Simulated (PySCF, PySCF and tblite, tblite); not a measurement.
# C₅H₆BrF₂+: a path driven as rotation about a bond, and NMR exchange, part 2 of 2

PySCF and tblite. Atoms count from 0. Earlier steps stand in the parts before.

## 10. Shieldings, start: CAM-B3LYP/pcSseg-1 in methanol

Job settings and geometry (Å):

```
{"job": {"kind": "nmr", "xc": "CAM-B3LYP", "basis": "pcSseg-1", "solvent": "methanol", "pop": false}, "charge": 1, "multiplicity": 1}
C     -1.709880     1.022369    -0.578541
C     -0.628623     0.291453    -0.203050
C      0.685699     0.800993    -0.355127
C      1.881664     0.108837    -0.027768
C     -0.830640    -1.098006     0.384211
F     -2.104319    -1.375039     0.595551
F     -0.176787    -1.239358     1.540188
Br    -0.106433    -2.504842    -0.887047
H     -1.600293     2.015101    -0.990013
H     -2.718684     0.645313    -0.475479
H      0.751096     1.794289    -0.790141
H      1.895745    -0.236246     1.018661
H      2.787851     0.661244    -0.260238
H      1.872927    -0.886579    -0.525384
```

Log:

```text
coarse grid: 58664 points
cycle   1  E = -2967.2026139339  dE =  3.207e-01  |g| = 1.124e+00  |ddm| = 3.442e+00
cycle   2  E = -2967.1194456551  dE =  8.317e-02  |g| = 1.274e+00  |ddm| = 1.493e+00
cycle   3  E = -2967.3837459307  dE = -2.643e-01  |g| = 1.839e-01  |ddm| = 8.342e-01
cycle   4  E = -2967.3879540087  dE = -4.208e-03  |g| = 4.876e-02  |ddm| = 1.198e-01
cycle   5  E = -2967.3882615917  dE = -3.076e-04  |g| = 7.724e-03  |ddm| = 3.696e-02
cycle   6  E = -2967.3882788009  dE = -1.721e-05  |g| = 3.678e-03  |ddm| = 1.128e-02
cycle   7  E = -2967.3882820691  dE = -3.268e-06  |g| = 7.372e-04  |ddm| = 4.551e-03
final grid: 124560 points
cycle   8  E = -2967.3882752878  dE = -1.670e-07  |g| = 7.684e-04  |ddm| = 1.968e-03
cycle   9  E = -2967.3882752692  dE =  1.863e-08  |g| = 8.745e-04  |ddm| = 1.219e-03
cycle  10  E = -2967.3882754137  dE = -1.446e-07  |g| = 8.577e-05  |ddm| = 6.073e-04
cycle  11  E = -2967.3882754160  dE = -2.215e-09  |g| = 3.362e-05  |ddm| = 1.094e-04
cycle  12  E = -2967.3882754168  dE = -8.854e-10  |g| = 9.648e-06  |ddm| = 1.197e-04
converged SCF energy = -2967.3882754168

GIAO shielding tensors (ppm)
atom      isotropic    diamagn.    paramagn.     s11        s22        s33       span
  0 C      -26.670     248.234    -274.904   -135.790   -107.146    162.927    298.716
  1 C       23.939     266.154    -242.215    -69.266      3.881    137.201    206.467
  2 C      -93.297     252.691    -345.987   -254.157   -175.399    149.665    403.822
  3 C      143.551     251.964    -108.413    104.494    148.928    177.232     72.738
  4 C       42.148     236.174    -194.026     17.476     52.238     56.730     39.253
  5 F      241.537     470.856    -229.318    169.256    259.771    295.585    126.329
  6 F      232.214     474.814    -242.600    155.877    237.566    303.200    147.323
  7 Br    1453.644    3123.304   -1669.660    553.451    855.680   2951.802   2398.351
  8 H       22.352      27.505      -5.152     17.924     22.798     26.336      8.412
  9 H       22.004      27.516      -5.511     15.185     21.649     29.179     13.994
 10 H       20.359      29.667      -9.307     14.173     20.421     26.483     12.310
 11 H       26.921      27.886      -0.965     21.278     28.364     31.119      9.841
 12 H       27.313      26.098       1.215     23.389     25.576     32.974      9.585
 13 H       25.728      27.503      -1.775     18.704     25.582     32.897     14.194
```

It took 1.8 min on 1 thread of Intel Xeon at 2.50GHz, shared host; peak memory 1.1 GiB.

Key values: HOMO -10.39 eV, LUMO -3.81 eV.

## 11. Single-point energy, saddle of leg 1: CAM-B3LYP/pcSseg-1 in methanol

Job settings and geometry (Å):

```
{"job": {"kind": "sp", "xc": "CAM-B3LYP", "basis": "pcSseg-1", "solvent": "methanol", "pop": false}, "charge": 1, "multiplicity": 1}
C     -1.444601     0.996032    -0.720660
C     -0.609907     0.294579     0.033478
C      0.721688     0.678276     0.461656
C      1.869009     0.242272    -0.223220
C     -1.043880    -1.079674     0.577342
F     -2.309860    -1.321592     0.321365
F     -0.846963    -1.166841     1.886844
Br     0.036808    -2.555350    -0.280475
H     -1.171658     1.966792    -1.098441
H     -2.426137     0.630205    -0.974315
H      0.802001     1.237333     1.392828
H      2.818310     0.570825     0.191093
H      1.810023     0.391657    -1.312228
H      1.795168    -0.884516    -0.255267
```

Log:

```text
coarse grid: 58664 points
cycle   1  E = -2967.1440083976  dE =  4.068e-01  |g| = 1.170e+00  |ddm| = 3.394e+00
cycle   2  E = -2967.0176233110  dE =  1.264e-01  |g| = 1.392e+00  |ddm| = 1.549e+00
cycle   3  E = -2967.3494983372  dE = -3.319e-01  |g| = 1.854e-01  |ddm| = 9.046e-01
cycle   4  E = -2967.3539274174  dE = -4.429e-03  |g| = 5.499e-02  |ddm| = 1.270e-01
cycle   5  E = -2967.3543314446  dE = -4.040e-04  |g| = 9.060e-03  |ddm| = 3.827e-02
cycle   6  E = -2967.3543540874  dE = -2.264e-05  |g| = 4.689e-03  |ddm| = 1.197e-02
cycle   7  E = -2967.3543593697  dE = -5.282e-06  |g| = 9.792e-04  |ddm| = 5.088e-03
final grid: 124560 points
cycle   8  E = -2967.3543128487  dE = -3.208e-07  |g| = 9.563e-04  |ddm| = 2.126e-03
cycle   9  E = -2967.3543128439  dE =  4.836e-09  |g| = 1.115e-03  |ddm| = 1.526e-03
cycle  10  E = -2967.3543130690  dE = -2.251e-07  |g| = 1.112e-04  |ddm| = 7.217e-04
cycle  11  E = -2967.3543130747  dE = -5.740e-09  |g| = 4.759e-05  |ddm| = 1.640e-04
cycle  12  E = -2967.3543130778  dE = -3.067e-09  |g| = 1.677e-05  |ddm| = 2.075e-04
cycle  13  E = -2967.3543130780  dE = -1.505e-10  |g| = 6.288e-06  |ddm| = 2.566e-05
converged SCF energy = -2967.3543130780
```

Wall time 51 s (1 thread of Intel Xeon at 2.50GHz, shared host); peak memory 0.82 GiB.

In short: HOMO -10.25 eV, LUMO -3.96 eV.

## 12. Shieldings, end: CAM-B3LYP/pcSseg-1 in methanol

Job settings and geometry (Å):

```
{"job": {"kind": "nmr", "xc": "CAM-B3LYP", "basis": "pcSseg-1", "solvent": "methanol", "pop": false}, "charge": 1, "multiplicity": 1}
C     -1.145942     0.774642    -1.036686
C     -0.547398     0.006483    -0.090126
C      0.841532    -0.072750     0.152144
C      1.878640     0.656154    -0.505967
C     -1.388353    -0.918084     0.779771
F     -2.683947    -0.823213     0.550595
F     -1.172564    -0.720262     2.076407
Br    -0.776150    -2.793853     0.332698
H     -0.581918     1.367301    -1.739381
H     -2.222592     0.804487    -1.131258
H      1.153278    -0.744716     0.949146
H      2.468150     1.206084     0.244585
H      1.563977     1.319460    -1.305658
H      2.636995    -0.058279    -0.863160
```

Log:

```text
coarse grid: 58664 points
cycle   1  E = -2967.2060136036  dE =  3.226e-01  |g| = 1.119e+00  |ddm| = 3.440e+00
cycle   2  E = -2967.1246912559  dE =  8.132e-02  |g| = 1.263e+00  |ddm| = 1.457e+00
cycle   3  E = -2967.3846522061  dE = -2.600e-01  |g| = 1.827e-01  |ddm| = 8.257e-01
cycle   4  E = -2967.3888394033  dE = -4.187e-03  |g| = 4.777e-02  |ddm| = 1.188e-01
cycle   5  E = -2967.3891353629  dE = -2.960e-04  |g| = 8.058e-03  |ddm| = 3.535e-02
cycle   6  E = -2967.3891539160  dE = -1.855e-05  |g| = 3.865e-03  |ddm| = 1.148e-02
cycle   7  E = -2967.3891576883  dE = -3.772e-06  |g| = 7.175e-04  |ddm| = 4.776e-03
final grid: 124560 points
cycle   8  E = -2967.3891555911  dE = -2.361e-07  |g| = 7.692e-04  |ddm| = 2.129e-03
cycle   9  E = -2967.3891555858  dE =  5.352e-09  |g| = 8.470e-04  |ddm| = 1.261e-03
cycle  10  E = -2967.3891557348  dE = -1.490e-07  |g| = 9.701e-05  |ddm| = 6.239e-04
cycle  11  E = -2967.3891557388  dE = -4.011e-09  |g| = 4.535e-05  |ddm| = 1.465e-04
cycle  12  E = -2967.3891557404  dE = -1.584e-09  |g| = 1.140e-05  |ddm| = 1.556e-04
cycle  13  E = -2967.3891557405  dE = -3.820e-11  |g| = 5.008e-06  |ddm| = 1.446e-05
converged SCF energy = -2967.3891557405

GIAO shielding tensors (ppm)
atom      isotropic    diamagn.    paramagn.     s11        s22        s33       span
  0 C      -14.293     249.975    -264.267   -137.370    -84.718    179.211    316.581
  1 C       23.908     265.787    -241.878    -70.506      8.715    133.516    204.022
  2 C      -88.939     254.999    -343.938   -256.470   -165.667    155.321    411.791
  3 C      144.957     249.940    -104.983     94.733    159.480    180.658     85.925
  4 C       40.371     239.296    -198.925     14.916     46.715     59.483     44.567
  5 F      252.989     470.122    -217.133    181.655    273.115    304.198    122.543
  6 F      230.406     473.975    -243.569    162.008    238.221    290.990    128.982
  7 Br    1335.382    3123.516   -1788.134    575.891    641.879   2788.376   2212.485
  8 H       21.716      28.839      -7.124     16.825     21.972     26.350      9.525
  9 H       22.251      27.671      -5.420     16.493     21.565     28.694     12.201
 10 H       20.046      29.820      -9.774      8.836     20.547     30.755     21.919
 11 H       27.209      25.245       1.964     23.604     24.938     33.087      9.483
 12 H       27.466      29.427      -1.960     23.118     27.598     31.683      8.566
 13 H       27.241      25.154       2.087     23.967     25.212     32.543      8.577
```

It took 1.8 min on 1 thread of Intel Xeon at 2.50GHz, shared host; peak memory 1.2 GiB.

In short: HOMO -10.29 eV, LUMO -3.90 eV.

## 13. Second level: CAM-B3LYP/pcSseg-1 + D3(BJ), IEF-PCM methanol

Job settings and geometry (Å):

```
{"job": {"smiles": "C=C([CH+]C)C(F)(F)Br", "charge": 1, "mult": 1, "motion": "rotation", "what": "allyl or dienyl ion", "atoms": [1, 2], "drives": [{"terms": [["t", [0, 1, 2, 3], 0.25], ["t", [0, 1, 2, 10], 0.25], ["t", [4, 1, 2, 3], 0.25], ["t", [4, 1, 2, 10], 0.25]], "by": 180, "n": 12}], "study": "path", "level": {"kind": "nmr", "xc": "CAM-B3LYP", "basis": "pcSseg-1", "wide": true, "solvent": "methanol"}, "fields": [60, 360, 600], "first": 2, "seed": 213, "kind": "pathvar"}, "charge": 1, "multiplicity": 1}
C     -1.709880     1.022369    -0.578541
C     -0.628623     0.291453    -0.203050
C      0.685699     0.800993    -0.355127
C      1.881664     0.108837    -0.027768
C     -0.830640    -1.098006     0.384211
F     -2.104319    -1.375039     0.595551
F     -0.176787    -1.239358     1.540188
Br    -0.106433    -2.504842    -0.887047
H     -1.600293     2.015101    -0.990013
H     -2.718684     0.645313    -0.475479
H      0.751096     1.794289    -0.790141
H      1.895745    -0.236246     1.018661
H      2.787851     0.661244    -0.260238
H      1.872927    -0.886579    -0.525384
```

Log:

```text
stationary points (kcal/mol above the start)
  n  kind          group   xTB      DFT    lowest mode
  0  minimum      C1       0.00     0.00      67.9
  1  saddle       C1      10.39    21.28    -155.3
  2  minimum      C1       1.04    -0.24      32.9

GFN2-xTB energies: T/K, barrier G, reaction G (kcal/mol), k forward, k back (1/s)
 150.00     9.65     0.88     0.0269      0.523
 200.00     9.71     0.80        101        760
 250.00     9.79     0.72   1.43e+04   6.16e+04
 298.15     9.88     0.65   3.55e+05   1.07e+06
 350.00     9.99     0.58   4.22e+06   9.78e+06
 400.00    10.10     0.52   2.51e+07   4.84e+07
 500.00    10.36     0.41   3.09e+08   4.65e+08

CAM-B3LYP/pcSseg-1 + D3(BJ) energies: T/K, barrier G, reaction G (kcal/mol), k forward, k back (1/s)
 150.00    20.98     0.31   8.33e-19   2.32e-18
 200.00    21.05     0.22   4.19e-11   7.36e-11
 250.00    21.12     0.15   1.78e-06   2.39e-06
 298.15    21.21     0.08    0.00175      0.002
 350.00    21.32     0.01      0.355      0.358
 400.00    21.44    -0.06       16.2       15.1
 500.00    21.69    -0.17   3.44e+03   2.89e+03

CAM-B3LYP/pcSseg-1 + D3(BJ), IEF-PCM methanol energies: T/K, barrier G, reaction G (kcal/mol), k forward, k back (1/s)
 150.00    20.54    -0.39   3.65e-18   9.71e-19
 200.00    20.61    -0.48   1.27e-10   3.82e-11
 250.00    20.68    -0.55   4.32e-06   1.42e-06
 298.15    20.77    -0.62    0.00369    0.00129
 350.00    20.88    -0.69      0.668      0.246
 400.00    21.00    -0.76       28.2       10.9
 500.00    21.25    -0.87   5.36e+03   2.23e+03
```

Wall time 11 min (1 thread of Intel Xeon at 2.50GHz, shared host); peak memory 1.2 GiB. This counts the runs that the step sums up.

Barriers by level (kcal/mol; entropies in cal/(mol K)). Zero-point and thermal terms come from xTB in every row. ΔG‡ leaves symmetry out; the rate counts one path; effective ΔG‡, where given, is the barrier that would give that rate by Eyring's equation alone:

| level | ΔE‡ | with zero-point | ΔH‡ | ΔS‡ | ΔG‡ (298 K) | ΔE of reaction | k at 298 K (1/s) | effective ΔG‡ |
| --- | --- | --- | --- | --- | --- | --- | --- | --- |
| GFN2-xTB | 10.39 | 9.59 | 9.28 | -2.0 | 9.88 | 1.04 | 3.6e+05 | 9.88 |
| CAM-B3LYP/pcSseg-1 + D3(BJ) | 21.72 | 20.92 | 20.61 | -2.0 | 21.21 | 0.46 | 0.0018 | 21.21 |
| CAM-B3LYP/pcSseg-1 + D3(BJ), IEF-PCM methanol | 21.28 | 20.48 | 20.17 | -2.0 | 20.77 | -0.24 | 0.0037 | 20.77 |

## 14. Results

This closing draws on all 2 parts.

| quantity | value |
| --- | --- |
| barrier (CAM-B3LYP/pcSseg-1 + D3(BJ)) | ΔE‡ 21.7, ΔG‡(298 K) 21.2 kcal/mol |
| barrier (GFN2-xTB) | ΔE‡ 10.4 kcal/mol |
| rate at 298 K | 0.0018 s⁻¹ |
| end of the path | 0.5 kcal/mol from the start |

What this shows: DFT puts the top 21.7 kcal/mol above the start (xTB: 10.4); the rate from the DFT barrier is 0.0018 s⁻¹ at 298 K. An error of 1.4 kcal/mol changes that rate tenfold. CAM-B3LYP/pcSseg-1 + D3(BJ), IEF-PCM methanol moves the barrier from 21.7 to 21.3 kcal/mol.
